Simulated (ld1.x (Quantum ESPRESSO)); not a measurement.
# Pseudopotential generation for cadmium: TM, LDA (PW92)

Aim: build the potential from the settings below, then test how well it stands in for the atom: other configurations, scattering, ghost states and the plane-wave cutoff that it needs.

Method: ld1.x (Quantum ESPRESSO) 7.5, LDA (PW92), scalar-relativistic.

## (1) The design

The settings as typed:

| Item | Value |
| --- | --- |
| element | cadmium (Cd, Z = 48) |
| type | norm-conserving Troullier–Martins (Kleinman–Bylander form) |
| frozen core | [Kr] |
| valence charge | 12 |
| reference configuration | 4d10 5s2 5p0 |
| partial waves | 5s (bound): rc 2.15 bohr; 5p (bound, empty): rc 2.15 bohr; 4f channel at -0.1 Ry: rc 1.85 bohr; 4d (bound): rc 1.05 bohr |
| local potential | the d channel |
| core correction | Bessel-smoothed model core, default radius (core density twice the valence density) |

The nodes and maxima of the atom's own shells, from an earlier all-electron run, set the scale for the radii.

All-electron outer shells of the reference configuration (LDA (PW92), scalar-relativistic, ld1.x):

| shell | level (eV) | outermost node (bohr) | outermost maximum (bohr) |
| --- | --- | --- | --- |
| 4s | -105.84 | 0.43 | 0.79 |
| 4p | -66.99 | 0.43 | 0.84 |
| 4d | -11.90 | 0.42 | 0.98 |
| 5s | -5.96 | 1.07 | 2.32 |
| 5p | -1.33 | 1.20 | 3.25 |

## (2) Generation

The input, Cd.in:

```
 &input
   title='Cd', zed=48., rel=1, dft='PW', iswitch=3,
   config='[Kr] 4d10 4f-2 5s2 5p0',
   nld=4, rlderiv=2.35, eminld=-3.0, emaxld=5.0, deld=0.02
 /
 &inputp
   pseudotype=2, tm=.true., lloc=2,
   nlcc=.true., new_core_ps=.true.,
   file_pseudopw='Cd.UPF', file_wfcaegen='ae.wfc', file_wfcncgen='nc.wfc', file_beta='beta', file_chi='chi'
 /
4
5S  1  0   2.00   0.00  2.15  2.15  0.0
5P  2  1   0.00   0.00  2.15  2.15  0.0
4F  4  3  -2.00  -0.10  1.85  1.85  0.0
4D  3  2  10.00   0.00  1.05  1.05  0.0
 &test
   configts(1)='4d10 5s2 5p0'
 /
```

Run with:

```console
$ ld1.x < Cd.in > Cd.out
```

The output, Cd.out (without the banner and most projector matrices):

```text
     Program LD1 v.7.5
     --------------------------- All-electron run ----------------------------

     Cd
     scalar relativistic calculation

     atomic number is 48.00
     dft =PW   lsd =0 sic =0 latt =0  beta=0.20 tr2=1.0E-14
     Exchange-correlation= PW
                           (   1   4   0   0   0   0   0)
     mesh =1239 r(mesh) =  99.86297 a.u. xmin = -7.00 dx = 0.01250
     1 Ry =  13.60569312 eV, c = 137.03599908

     n l     nl                  e(Ry)          e(Ha)          e(eV)
     1 0     1S 1( 2.00)     -1947.2309      -973.6155    -26493.4263
     2 0     2S 1( 2.00)      -289.1565      -144.5783     -3934.1749
     2 1     2P 1( 6.00)      -259.6245      -129.8122     -3532.3707
     3 0     3S 1( 2.00)       -53.8558       -26.9279      -732.7459
     3 1     3P 1( 6.00)       -44.1678       -22.0839      -600.9339
     4 0     4S 1( 2.00)        -7.7794        -3.8897      -105.8447
     4 1     4P 1( 6.00)        -4.9236        -2.4618       -66.9889
     3 2     3D 1(10.00)       -28.9583       -14.4792      -393.9978
     4 2     4D 1(10.00)        -0.8745        -0.4373       -11.8986
     5 0     5S 1( 2.00)        -0.4377        -0.2188        -5.9551
     5 1     5P 1( 0.00)        -0.0974        -0.0487        -1.3257

     final scf error:  2.4E-15 reached in  26 iterations

     Etot =  -11179.222207 Ry,   -5589.611104 Ha, -152101.066705 eV

     Ekin =   11629.846639 Ry,    5814.923319 Ha,  158232.124437 eV
     Encl =  -27039.616943 Ry,  -13519.808471 Ha, -367892.730286 eV
     Eh   =    4528.955143 Ry,    2264.477571 Ha,   61619.573839 eV
     Exc  =    -298.407046 Ry,    -149.203523 Ha,   -4060.034694 eV

     normalization and overlap integrals

     s(1S/1S) =  1.000000  <r> =   0.0304  <r2> =    0.0013  r(max) =   0.0198
     s(2S/2S) =  1.000000  <r> =   0.1318  <r2> =    0.0205  r(max) =   0.1112
     s(2P/2P) =  1.000000  <r> =   0.1149  <r2> =    0.0161  r(max) =   0.0888
     s(3S/3S) =  1.000000  <r> =   0.3590  <r2> =    0.1474  r(max) =   0.3259
     s(3P/3P) =  1.000000  <r> =   0.3576  <r2> =    0.1484  r(max) =   0.3178
     s(4S/4S) =  1.000000  <r> =   0.8785  <r2> =    0.8751  r(max) =   0.7916
     s(4P/4P) =  1.000000  <r> =   0.9598  <r2> =    1.0568  r(max) =   0.8427
     s(3D/3D) =  1.000000  <r> =   0.3350  <r2> =    0.1335  r(max) =   0.2668
     s(4D/4D) =  1.000000  <r> =   1.2923  <r2> =    2.0439  r(max) =   0.9790
     s(5S/5S) =  1.000000  <r> =   2.8669  <r2> =    9.5132  r(max) =   2.3194
     s(5P/5P) =  1.000000  <r> =   4.3464  <r2> =   22.7000  r(max) =   3.2505

     ------------------------ End of All-electron run ------------------------

     --------------------- Generating NC pseudopotential ---------------------

      Generating local pot.: lloc=2, matching radius rcloc =   1.0500

      Computing core charge for nlcc:

       r > 0.73 : true rho core
      Core charge pseudized with two Bessel functions
      Integrated core pseudo-charge :  12.62

      Wfc   5S  rcut= 2.125  Using Troullier-Martins method

      Wfc   5P  rcut= 2.125  Using Troullier-Martins method

      Wfc   4F  rcut= 1.829  Using Troullier-Martins method

     ------------------- End of pseudopotential generation -------------------

     [... the all-electron block is printed once more ...]


     Computing logarithmic derivative in   2.36332
     Computing logarithmic derivative in   2.36332
     Computing the partial wave expansion
     R is outside the sphere for l=    0 j= 0.00
     R is outside the sphere for l=    1 j= 0.00
       no projector for channel:   2
     R is outside the sphere for l=    3 j= 0.00

     ---------------------- Testing the pseudopotential ----------------------

     Cd
     scalar relativistic calculation

     atomic number is 48.00   valence charge is 12.00
     dft =PW   lsd =0 sic =0 latt =0  beta=0.20 tr2=1.0E-14
     mesh =1239 r(mesh) =  99.86297 xmin = -7.00 dx = 0.01250

     n l     nl             e AE (Ry)        e PS (Ry)    De AE-PS (Ry)
     3 2     4D   1(10.00)       -0.87453       -0.87449       -0.00003
     1 0     5S   1( 2.00)       -0.43769       -0.43769        0.00000
     2 1     5P   1( 0.00)       -0.09743       -0.09743       -0.00000

     eps = 1.7E-15  iter = 11

     Etot =  -11179.222207 Ry,   -5589.611104 Ha, -152101.066705 eV
     Etotps =  -120.010784 Ry,     -60.005392 Ha,   -1632.829901 eV

     Ekin =      78.121803 Ry,      39.060902 Ha,    1062.901279 eV
     Encl =    -241.694831 Ry,    -120.847415 Ha,   -3288.425699 eV
     Ehrt =      87.038247 Ry,      43.519123 Ha,    1184.215679 eV
     Ecxc =     -44.534172 Ry,     -22.267086 Ha,    -605.918284 eV
     (Ecc =     -25.482456 Ry,     -12.741228 Ha,    -346.706476 eV)
     Epseu=       1.058169 Ry,       0.529085 Ha,      14.397125 eV

     ---------------------- End of pseudopotential test ----------------------
```

Wall time 1.4 s (1 thread of Neoverse-V2, shared host). (Generation and the later configuration tests together.)

All-electron and pseudo partial waves u(r) = r·R(r), from the program's wave files:

```tsv
r (bohr)	5s AE	5s PS	5p AE	5p PS
0.108	-0.1083	0.0112	-0.0418	0.0020
0.215	0.1499	0.0228	0.0998	0.0080
0.322	0.1527	0.0357	0.0905	0.0174
0.430	-0.0313	0.0507	-0.0107	0.0297
0.538	-0.2046	0.0684	-0.1106	0.0441
0.645	-0.2879	0.0895	-0.1697	0.0595
0.752	-0.2824	0.1149	-0.1850	0.0755
0.860	-0.2127	0.1459	-0.1654	0.0916
0.968	-0.1072	0.1829	-0.1227	0.1078
1.075	0.0110	0.2258	-0.0679	0.1241
1.182	0.1287	0.2745	-0.0079	0.1415
1.290	0.2386	0.3284	0.0534	0.1609
1.398	0.3356	0.3852	0.1123	0.1832
1.505	0.4174	0.4414	0.1668	0.2087
1.612	0.4849	0.4947	0.2167	0.2379
1.720	0.5393	0.5424	0.2620	0.2704
1.828	0.5814	0.5820	0.3023	0.3046
1.935	0.6121	0.6122	0.3374	0.3378
2.042	0.6335	0.6335	0.3682	0.3682
2.150	0.6469	0.6469	0.3951	0.3951
2.258	0.6533	0.6533	0.4181	0.4181
2.365	0.6537	0.6537	0.4375	0.4375
2.472	0.6495	0.6495	0.4537	0.4537
2.580	0.6411	0.6411	0.4672	0.4672
2.688	0.6294	0.6294	0.4781	0.4781
2.795	0.6152	0.6152	0.4866	0.4866
```

## (3) Transferability test

The input, Cd.test.in:

```
 &input
   title='Cd', zed=48., rel=1, dft='PW', iswitch=2,
   config='[Kr] 4d10 4f-2 5s2 5p0'
 /
 &test
   file_pseudo='Cd.UPF', nconf=10,
   configts(1)='4d10 5s2 5p0',
   configts(2)='4d10 5s1 5p0',
   configts(3)='4d10 5s0 5p0',
   configts(4)='4d9 5s0 5p0',
   configts(5)='4d10 5s0 5p1',
   configts(6)='4d10 5s0 5p2',
   configts(7)='4d9 5s2 5p0',
   configts(8)='4d9 5s2 5p1',
   configts(9)='4d10 5s1 5p0', lsdts(9)=1,
   configts(10)='4d9 5s0 5p0', lsdts(10)=1
 /
```

Run with:

```console
$ ld1.x < Cd.test.in > Cd.test.out
```

Cd.test.out, the pseudopotential blocks, each with the warnings that came before it:

```text
     ---------------------- Testing the pseudopotential ----------------------

     Cd
     scalar relativistic calculation

     atomic number is 48.00   valence charge is 12.00
     dft =PW   lsd =0 sic =0 latt =0  beta=0.20 tr2=1.0E-14
     mesh =1239 r(mesh) =  99.86297 xmin = -7.00 dx = 0.01250

     n l     nl             e AE (Ry)        e PS (Ry)    De AE-PS (Ry)
     3 2     4D   1(10.00)       -0.87453       -0.87449       -0.00003
     1 0     5S   1( 2.00)       -0.43769       -0.43769        0.00000
     2 1     5P   1( 0.00)       -0.09743       -0.09743       -0.00000

     eps = 5.9E-15  iter = 10

     Etot =  -11179.222207 Ry,   -5589.611104 Ha, -152101.066704 eV
     Etotps =  -120.010785 Ry,     -60.005392 Ha,   -1632.829911 eV

     Ekin =      78.121802 Ry,      39.060901 Ha,    1062.901257 eV
     Encl =    -241.694830 Ry,    -120.847415 Ha,   -3288.425690 eV
     Ehrt =      87.038247 Ry,      43.519124 Ha,    1184.215679 eV
     Ecxc =     -44.534172 Ry,     -22.267086 Ha,    -605.918284 eV
     (Ecc =     -25.482456 Ry,     -12.741228 Ha,    -346.706476 eV)
     Epseu=       1.058169 Ry,       0.529085 Ha,      14.397127 eV

     ---------------------- End of pseudopotential test ----------------------

     ---------------------- Testing the pseudopotential ----------------------

     Cd
     [...]
     n l     nl             e AE (Ry)        e PS (Ry)    De AE-PS (Ry)
     3 2     4D   1(10.00)       -1.52490       -1.52198       -0.00292
     1 0     5S   1( 1.00)       -0.98867       -0.98963        0.00096
     2 1     5P   1( 0.00)       -0.55934       -0.55993        0.00060

     eps = 2.8E-16  iter = 10

     Etot =  -11178.515017 Ry,   -5589.257509 Ha, -152091.444898 eV
     Etotps =  -119.303110 Ry,     -59.651555 Ha,   -1623.201504 eV
     dEtot_ae =       0.707190 Ry
     dEtot_ps =       0.707675 Ry,   Delta E=      -0.000485 Ry

     [...]
     ---------------------- End of pseudopotential test ----------------------

     ---------------------- Testing the pseudopotential ----------------------

     Cd
     [...]
     n l     nl             e AE (Ry)        e PS (Ry)    De AE-PS (Ry)
     3 2     4D   1(10.00)       -2.25716       -2.25198       -0.00518  !
     1 0     5S   1( 0.00)       -1.59135       -1.59567        0.00432
     2 1     5P   1( 0.00)       -1.08191       -1.08550        0.00359

     eps = 3.1E-17  iter =  7

     Etot =  -11177.227755 Ry,   -5588.613878 Ha, -152073.930805 eV
     Etotps =  -118.013323 Ry,     -59.006661 Ha,   -1605.653054 eV
     dEtot_ae =       1.994452 Ry
     dEtot_ps =       1.997462 Ry,   Delta E=      -0.003010 Ry

     [...]
     ---------------------- End of pseudopotential test ----------------------

     Warning: n=1, l=0 expected 0 nodes, found 1
     Warning: n=2, l=1 expected 0 nodes, found 1
     ---------------------- Testing the pseudopotential ----------------------

     Cd
     [...]
     n l     nl             e AE (Ry)        e PS (Ry)    De AE-PS (Ry)
     3 2     4D   1( 9.00)       -3.38539       -3.39377        0.00838  !
     1 0     5S   1( 0.00)       -2.39472       -2.39472        0.00000
     2 1     5P   1( 0.00)       -1.78761       -1.78761        0.00000

     eps = 1.5E-15  iter = 10

     Etot =  -11174.415625 Ry,   -5587.207812 Ha, -152035.669818 eV
     Etotps =  -115.200150 Ry,     -57.600075 Ha,   -1567.377883 eV
     dEtot_ae =       4.806582 Ry
     dEtot_ps =       4.810635 Ry,   Delta E=      -0.004053 Ry

     [...]
     ---------------------- End of pseudopotential test ----------------------

     ---------------------- Testing the pseudopotential ----------------------

     Cd
     [...]
     n l     nl             e AE (Ry)        e PS (Ry)    De AE-PS (Ry)
     3 2     4D   1(10.00)       -1.63855       -1.63514       -0.00341
     1 0     5S   1( 0.00)       -1.06412       -1.06556        0.00144
     2 1     5P   1( 1.00)       -0.62382       -0.62460        0.00078

     eps = 5.6E-15  iter = 12

     Etot =  -11178.080848 Ry,   -5589.040424 Ha, -152085.537718 eV
     Etotps =  -118.868394 Ry,     -59.434197 Ha,   -1617.286891 eV
     dEtot_ae =       1.141359 Ry
     dEtot_ps =       1.142391 Ry,   Delta E=      -0.001031 Ry

     [...]
     ---------------------- End of pseudopotential test ----------------------

     ---------------------- Testing the pseudopotential ----------------------

     Cd
     [...]
     n l     nl             e AE (Ry)        e PS (Ry)    De AE-PS (Ry)
     3 2     4D   1(10.00)       -1.13022       -1.12805       -0.00217
     1 0     5S   1( 0.00)       -0.60429       -0.60491        0.00061
     2 1     5P   1( 2.00)       -0.21632       -0.21642        0.00010

     eps = 4.1E-16  iter = 13

     Etot =  -11178.493681 Ry,   -5589.246840 Ha, -152091.154595 eV
     Etotps =  -119.281668 Ry,     -59.640834 Ha,   -1622.909767 eV
     dEtot_ae =       0.728527 Ry
     dEtot_ps =       0.729117 Ry,   Delta E=      -0.000590 Ry

     [...]
     ---------------------- End of pseudopotential test ----------------------

     ---------------------- Testing the pseudopotential ----------------------

     Cd
     [...]
     n l     nl             e AE (Ry)        e PS (Ry)    De AE-PS (Ry)
     3 2     4D   1( 9.00)       -1.81938       -1.82901        0.00963  !
     1 0     5S   1( 2.00)       -1.09880       -1.09548       -0.00332
     2 1     5P   1( 0.00)       -0.63185       -0.62862       -0.00323

     eps = 2.9E-15  iter =  9

     Etot =  -11177.888230 Ry,   -5588.944115 Ha, -152082.917016 eV
     Etotps =  -118.672197 Ry,     -59.336099 Ha,   -1614.617495 eV
     dEtot_ae =       1.333978 Ry
     dEtot_ps =       1.338588 Ry,   Delta E=      -0.004610 Ry

     [...]
     ---------------------- End of pseudopotential test ----------------------

     ---------------------- Testing the pseudopotential ----------------------

     Cd
     [...]
     n l     nl             e AE (Ry)        e PS (Ry)    De AE-PS (Ry)
     3 2     4D   1( 9.00)       -1.27583       -1.28993        0.01410  !
     1 0     5S   1( 2.00)       -0.60699       -0.60498       -0.00201
     2 1     5P   1( 1.00)       -0.19840       -0.19691       -0.00149

     eps = 2.9E-15  iter = 10

     Etot =  -11178.295876 Ry,   -5589.147938 Ha, -152088.463323 eV
     Etotps =  -119.077531 Ry,     -59.538765 Ha,   -1620.132338 eV
     dEtot_ae =       0.926331 Ry
     dEtot_ps =       0.933254 Ry,   Delta E=      -0.006923 Ry

     [...]
     ---------------------- End of pseudopotential test ----------------------

     ---------------------- Testing the pseudopotential ----------------------

     Cd
     [...]
     n l     nl             e AE (Ry)        e PS (Ry)    De AE-PS (Ry)
     3 2     4D   1( 5.00)       -1.53062       -1.52815       -0.00248
     1 0     5S   1( 1.00)       -1.01441       -1.01546        0.00105
     2 1     5P   1( 0.00)       -0.58205       -0.58275        0.00069
     3 2     4D   2( 5.00)       -1.51420       -1.51105       -0.00315
     1 0     5S   2( 0.00)       -0.95378       -0.95485        0.00107
     2 1     5P   2( 0.00)       -0.52721       -0.52786        0.00065

     eps = 6.0E-17  iter = 10

     Etot =  -11178.529981 Ry,   -5589.264990 Ha, -152091.648486 eV
     Etotps =  -119.318075 Ry,     -59.659037 Ha,   -1623.405109 eV
     dEtot_ae =       0.692226 Ry
     dEtot_ps =       0.692710 Ry,   Delta E=      -0.000484 Ry

     [...]
     ---------------------- End of pseudopotential test ----------------------

     ---------------------- Testing the pseudopotential ----------------------

     Cd
     [...]
     n l     nl             e AE (Ry)        e PS (Ry)    De AE-PS (Ry)
     3 2     4D   1( 5.00)       -3.41122       -3.42036        0.00914  !
     1 0     5S   1( 0.00)       -2.40618       -2.40618        0.00000
     2 1     5P   1( 0.00)       -1.79575       -2.17551        0.37976  !
     3 2     4D   2( 4.00)       -3.35756       -3.36502        0.00746  !
     1 0     5S   2( 0.00)       -2.38234       -2.38719        0.00485
     2 1     5P   2( 0.00)       -1.77880       -1.77880        0.00000

     eps = 8.4E-15  iter = 13

     Etot =  -11174.429032 Ry,   -5587.214516 Ha, -152035.852241 eV
     Etotps =  -115.213978 Ry,     -57.606989 Ha,   -1567.566027 eV
     dEtot_ae =       4.793175 Ry
     dEtot_ps =       4.796807 Ry,   Delta E=      -0.003632 Ry

     [...]
     ---------------------- End of pseudopotential test ----------------------
```

Energies count from the reference configuration 4d10 5s2 5p0; the error is all-electron less pseudo. Spin-polarised rows fill open shells by Hund's rule and count from the unpolarised reference. A star marks tests that logged a warning.

```tsv
valence configuration	charge	ΔE all-electron (eV)	error AE − PS (meV)
4d10 5s1 5p0	+1	9.622	-6.6
4d10 5s0 5p0	+2	27.136	-41
4d9 5s0 5p0 *	+3	65.397	-55
4d10 5s0 5p1	+1	15.529	-14
4d10 5s0 5p2	0	9.912	-8.0
4d9 5s2 5p0	+1	18.150	-63
4d9 5s2 5p1	0	12.603	-94
4d10 5s1 5p0 (spin-polarised)	+1	9.418	-6.6
4d9 5s0 5p0 (spin-polarised)	+3	65.214	-49
```

## (4) Scattering by logarithmic derivatives

Taken from the files of the generation run. The phase is arctan(r·u′/u) with u = r·R, unwrapped, with energies in Ry. A pole is an energy at which the radial function vanishes at the test radius. The pseudo phase is shifted by a multiple of π to meet the all-electron one at the reference energy. Levels narrower than the energy grid can be missing from the poles. The last column is the largest difference on the grid between −1 and +1 Ry.

| channel | radius (bohr) | reference (Ry) | poles AE | poles PS | window around the reference with phases within 0.05 rad (Ry) | largest difference near zero (rad) |
| --- | --- | --- | --- | --- | --- | --- |
| s | 2.36 | -0.44 | 2.44 | 2.02 | below 2.3 | 0.016 |
| p | 2.36 | -0.10 | 3.91 | 3.40 | below 3.9 | 0.019 |
| d | 2.36 | -0.87 | -0.59 | -0.59 | the whole range | 0.000 |
| f | 2.36 | -0.10 | 3.81 | 3.95 | below 4.7 | 0.000 |

Phases (rad) along the scan:

```tsv
E (Ry)	p AE	p PS	s AE	s PS
-3.00	1.317	1.327	1.263	1.259
-2.52	1.289	1.291	1.218	1.214
-2.04	1.253	1.253	1.150	1.146
-1.56	1.204	1.202	1.036	1.031
-1.08	1.129	1.128	0.806	0.802
-0.60	1.005	1.004	0.256	0.256
-0.12	0.764	0.764	-0.629	-0.632
0.36	0.228	0.223	-1.120	-1.131
0.84	-0.578	-0.597	-1.329	-1.346
1.32	-1.058	-1.081	-1.439	-1.462
1.80	-1.277	-1.301	-1.508	-1.541
2.28	-1.394	-1.420	-1.557	-1.606
2.76	-1.466	-1.497	-1.596	-1.677
3.24	-1.518	-1.554	-1.630	-1.783
3.72	-1.557	-1.603	-1.663	-2.086
4.20	-1.590	-1.650	-1.697	-3.821
4.68	-1.620	-1.703	-1.735	-4.463
```

## (5) Plane-wave convergence, by spherical Bessel functions

This step uses the generator's waves and projectors in a separate script. Basis: spherical Bessel functions vanishing at 20 bohr, q² up to the cutoff; potential fixed at the reference.

All-electron valence levels (Ry): 5s -0.4377, 5p -0.0974, 4d -0.8745. The lowest levels of each channel (Ry) by cutoff; the last column sums, over occupied levels, occupation times the distance from the level at 400 Ry. A positive value at high cutoff is not a bound level.

```tsv
cutoff (Ry)	s #1	s #2	p #1	p #2	f #1	d #1	Σ f·Δε (mRy)
8	-2.9203	-0.4327	-0.0969	0.0509	0.1142	0.0580	9334.6
18	-9.8655	-0.4364	-0.2799	-0.0894	0.1142	-0.1652	7095.0
35	-12.5108	-0.4376	-2.9210	-0.0973	0.1142	-0.6540	2205.4
60	-12.9254	-0.4377	-3.4527	-0.0974	0.1142	-0.8549	196.2
90	-12.9401	-0.4377	-3.5178	-0.0974	0.1142	-0.8736	9.1
100	-12.9401	-0.4377	-3.5186	-0.0974	0.1142	-0.8741	3.5
120	-12.9404	-0.4377	-3.5187	-0.0974	0.1142	-0.8744	0.6
160	-12.9411	-0.4377	-3.5189	-0.0974	0.1142	-0.8744	0.4
400	-12.9413	-0.4377	-3.5190	-0.0974	0.1142	-0.8745	0.0
```

The sum stays within 10 mRy from 90 Ry and within 1 mRy from 120 Ry. The sum leaves out empty levels, which can need more. Ghost test: ghost states, bound below the all-electron valence or empty levels of the same l: s at -176.1 eV, p at -47.9 eV.

## (6) Summary of results

| quantity | value |
| --- | --- |
| cutoffs for 10 and 1 mRy, occupied levels | 90 Ry and 120 Ry |
| bound ghosts | s at -176.07 eV, p at -47.88 eV |
| largest test error (AE − PS), unpolarised tests | -94 meV, for 4d9 5s2 5p1 |
| largest phase difference near zero energy, channels read | 0.019 rad |

A bound ghost (s, p) makes it unfit for use: electrons can fall into a state that the atom doesn't have. The worst unpolarised test, 4d9 5s2 5p1, is off by 94 meV on 12.6 eV; by total energies transferability rates as fair. The potential is hard: the looser tolerance needs 90 Ry. The slowest occupied level is 4d: taken alone it needs 90 Ry to come within 1 mRy, against 21 Ry for 5s. Near zero energy the phases of the channels with partial waves agree within 0.019 rad. These are tests on the free atom; a crystal test is still owed.
